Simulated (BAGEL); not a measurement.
**CH4N2Si (SMILES N#C[SiH2]N) at RI-MP2/6-311+G(d,p) (density fitting with qzvpp-jkfit)**

What is the energy change on altering one bond length of CH4N2Si at RI-MP2/6-311+G** (density fitting with qzvpp-jkfit)? 

The results are computed with BAGEL 1.2.2.

## (1) The system as given

CH4N2Si: 8 atoms, total charge 0, spin state singlet. As SMILES, `N#C[SiH2]N`. Geometry: relaxed at GFN2-xTB. This is one conformer, not always the lowest.

Bond lengths: N1–C2 1.145 Å, C2–Si3 1.869 Å, Si3–N4 1.716 Å, Si3–H5 1.471 Å, Si3–H6 1.460 Å, N4–H7 1.006 Å, N4–H8 1.008 Å. Angles: N1–C2–Si3 179.0°, C2–Si3–N4 103.3°, C2–Si3–H5 105.8°, C2–Si3–H6 109.4°, N4–Si3–H5 117.6°, N4–Si3–H6 107.6°, Si3–N4–H7 120.1°, Si3–N4–H8 120.3°, H5–Si3–H6 112.6°, H7–N4–H8 110.3°.

## (2) A single-point energy at RI-MP2/6-311+G(d,p) (density fitting with qzvpp-jkfit)

Contents of calc.json:

```json
{ "bagel": [

{
  "title": "molecule",
  "basis": "6-311+gss.json",
  "df_basis": "qzvpp-jkfit",
  "angstrom": true,
  "geometry": [
    { "atom": "N", "xyz": [    1.673880,   -0.894910,    2.038860 ] },
    { "atom": "C", "xyz": [    1.098810,   -0.333010,    1.223480 ] },
    { "atom": "Si", "xyz": [    0.185790,    0.604160,   -0.110620 ] },
    { "atom": "N", "xyz": [   -1.059980,   -0.481240,   -0.575490 ] },
    { "atom": "H", "xyz": [    1.198110,    0.950600,   -1.119790 ] },
    { "atom": "H", "xyz": [   -0.450780,    1.781530,    0.472920 ] },
    { "atom": "H", "xyz": [   -1.794110,   -0.173190,   -1.191120 ] },
    { "atom": "H", "xyz": [   -0.851720,   -1.453950,   -0.738240 ] }
  ]
},
{
  "title": "hf"
},
{
  "title": "mp2",
  "ncore": 8
}

]}
```

The basis set 6-311+G** is read from a file made from the Basis Set Exchange's data (not shown).

The run is started by

```bash
$ BAGEL_NUM_THREADS=1 BAGEL calc.json > calc.out
```

Standard output:

```text
* using 1 threads per process

  ===============================================================
  ===============================================================

  *** Geometry ***

  { "atom" : "N", "xyz" : [      3.163175,     -1.691135,      3.852887 ] },
  { "atom" : "C", "xyz" : [      2.076450,     -0.629298,      2.312042 ] },
  { "atom" : "Si", "xyz" : [      0.351092,      1.141697,     -0.209042 ] },
  { "atom" : "N", "xyz" : [     -2.003072,     -0.909412,     -1.087518 ] },
  { "atom" : "H", "xyz" : [      2.264100,      1.796374,     -2.116096 ] },
  { "atom" : "H", "xyz" : [     -0.851851,      3.366604,      0.893689 ] },
  { "atom" : "H", "xyz" : [     -3.390377,     -0.327282,     -2.250891 ] },
  { "atom" : "H", "xyz" : [     -1.609518,     -2.747567,     -1.395071 ] },

  Number of auxiliary basis functions:      429

  Since a DF basis is specified, we compute 2- and 3-index integrals:
    o Being stored without compression. Storage requirement is 0.049 GB

  Number of basis functions:      120
  Number of electrons      :       38

    * METHOD: MOLECULE                             0.20

  *** RHF ***

  === Nuclear Repulsion ===
   141.0044350959

      * DIIS with orbital gradients will be used.

  === RHF iteration (6-311+gss.json) ===
      0       -437.67076362          0.03049524           0.06
      1       -437.92155379          0.02162361           0.06
      2       -438.10101514          0.00306285           0.06
      3       -438.10507814          0.00157816           0.06
      4       -438.10624202          0.00023526           0.06
      5       -438.10628059          0.00006760           0.06
      6       -438.10628510          0.00002395           0.06
      7       -438.10628595          0.00000860           0.06
      8       -438.10628607          0.00000499           0.06
      9       -438.10628610          0.00000321           0.08
     10       -438.10628612          0.00000138           0.06
     11       -438.10628612          0.00000051           0.06
     12       -438.10628612          0.00000018           0.06
     13       -438.10628612          0.00000007           0.06
     14       -438.10628612          0.00000002           0.06
     15       -438.10628612          0.00000001           0.06
     16       -438.10628612          0.00000001           0.06
    * SCF iteration converged.

    * Permanent dipole moment:
           (    0.862806,    -0.563496,     1.504838) a.u.

    * METHOD: HF                                   1.22

  *** RHF ***

  === Nuclear Repulsion ===
   141.0044350959

      * DIIS with orbital gradients will be used.

  === RHF iteration (6-311+gss.json) ===
      0       -438.10628612          0.00000001           0.06
    * SCF iteration converged.

    * Permanent dipole moment:
           (    0.862806,    -0.563495,     1.504838) a.u.

  === DF-MP2 calculation ===

    * freezing 8 orbitals
    * 3-index integral transformation done
    * assembly done

      MP2 correlation energy:   -0.5771048465      0.05

      MP2 total energy:       -438.6833909688

    * METHOD: MP2                                  0.19

  ===============================================================
```

Run time: 1.9 s. Hardware: 1 thread of Arm Neoverse V2, shared host; peak memory 0.14 GiB.

## (3) The distorted shape at the same level

Contents of input.json:

```json
{ "bagel": [

{
  "title": "molecule",
  "basis": "6-311+gss.json",
  "df_basis": "qzvpp-jkfit",
  "angstrom": true,
  "geometry": [
    { "atom": "N", "xyz": [    1.522041,   -0.946873,    2.190226 ] },
    { "atom": "C", "xyz": [    0.946971,   -0.384973,    1.374846 ] },
    { "atom": "Si", "xyz": [    0.033951,    0.552197,    0.040746 ] },
    { "atom": "N", "xyz": [   -1.211819,   -0.533203,   -0.424124 ] },
    { "atom": "H", "xyz": [    1.198110,    0.950600,   -1.119790 ] },
    { "atom": "H", "xyz": [   -0.602619,    1.729567,    0.624286 ] },
    { "atom": "H", "xyz": [   -1.945949,   -0.225153,   -1.039754 ] },
    { "atom": "H", "xyz": [   -1.003559,   -1.505913,   -0.586874 ] }
  ]
},
{
  "title": "hf"
},
{
  "title": "mp2",
  "ncore": 8
}

]}
```

The basis set 6-311+G** is read from a file made from the Basis Set Exchange's data (not shown).

The run is started by

```bash
$ BAGEL_NUM_THREADS=1 BAGEL input.json > input.out
```

Standard output:

```text
* using 1 threads per process

  ===============================================================
  ===============================================================

  *** Geometry ***

  { "atom" : "N", "xyz" : [      2.876241,     -1.789331,      4.138927 ] },
  { "atom" : "C", "xyz" : [      1.789516,     -0.727494,      2.598082 ] },
  { "atom" : "Si", "xyz" : [      0.064158,      1.043501,      0.076999 ] },
  { "atom" : "N", "xyz" : [     -2.290006,     -1.007608,     -0.801478 ] },
  { "atom" : "H", "xyz" : [      2.264100,      1.796374,     -2.116096 ] },
  { "atom" : "H", "xyz" : [     -1.138785,      3.268408,      1.179730 ] },
  { "atom" : "H", "xyz" : [     -3.677311,     -0.425478,     -1.964850 ] },
  { "atom" : "H", "xyz" : [     -1.896452,     -2.845763,     -1.109031 ] },

  Number of auxiliary basis functions:      429

  Since a DF basis is specified, we compute 2- and 3-index integrals:
    o Being stored without compression. Storage requirement is 0.049 GB

  Number of basis functions:      120
  Number of electrons      :       38

    * METHOD: MOLECULE                             0.20

  *** RHF ***

  === Nuclear Repulsion ===
   140.1231346545

      * DIIS with orbital gradients will be used.

  === RHF iteration (6-311+gss.json) ===
      0       -437.64639410          0.03068730           0.06
      1       -437.90139418          0.02195022           0.06
      2       -438.08754120          0.00308284           0.06
      3       -438.09175013          0.00160539           0.06
      4       -438.09296911          0.00024706           0.06
      5       -438.09301136          0.00006962           0.06
      6       -438.09301624          0.00002456           0.06
      7       -438.09301716          0.00000867           0.06
      8       -438.09301727          0.00000494           0.06
      9       -438.09301731          0.00000317           0.08
     10       -438.09301733          0.00000137           0.06
     11       -438.09301733          0.00000053           0.06
     12       -438.09301733          0.00000020           0.06
     13       -438.09301733          0.00000007           0.06
     14       -438.09301733          0.00000003           0.06
     15       -438.09301733          0.00000001           0.06
     16       -438.09301733          0.00000001           0.06
    * SCF iteration converged.

    * Permanent dipole moment:
           (    0.963028,    -0.511786,     1.399231) a.u.

    * METHOD: HF                                   1.19

  *** RHF ***

  === Nuclear Repulsion ===
   140.1231346545

      * DIIS with orbital gradients will be used.

  === RHF iteration (6-311+gss.json) ===
      0       -438.09301733          0.00000001           0.06
    * SCF iteration converged.

    * Permanent dipole moment:
           (    0.963028,    -0.511785,     1.399231) a.u.

  === DF-MP2 calculation ===

    * freezing 8 orbitals
    * 3-index integral transformation done
    * assembly done

      MP2 correlation energy:   -0.5778728513      0.05

      MP2 total energy:       -438.6708901829

    * METHOD: MP2                                  0.18

  ===============================================================
```

Wall time 1.8 s (1 thread of Arm Neoverse V2, shared host); peak memory 0.14 GiB.

## (4) Summary of results

Level: RI-MP2/6-311+G** (density fitting with qzvpp-jkfit), 8 core orbitals frozen.

```
                                                          quantity          value
                                         first shape: total energy  -438.68339 Eh
          first shape: correlation energy (8 core orbitals frozen)     -577.1 mEh
                                     distorted shape: total energy  -438.67089 Eh
      distorted shape: correlation energy (8 core orbitals frozen)     -577.9 mEh
energy change with the Si3–H5 bond stretched from 1.471 to 1.691 Å       0.340 eV
```

With the Si3–H5 bond stretched from 1.471 to 1.691 Å the energy rises by 0.34 eV (7.8 kcal/mol). The first shape isn't relaxed at this level, so the change isn't measured from a minimum.
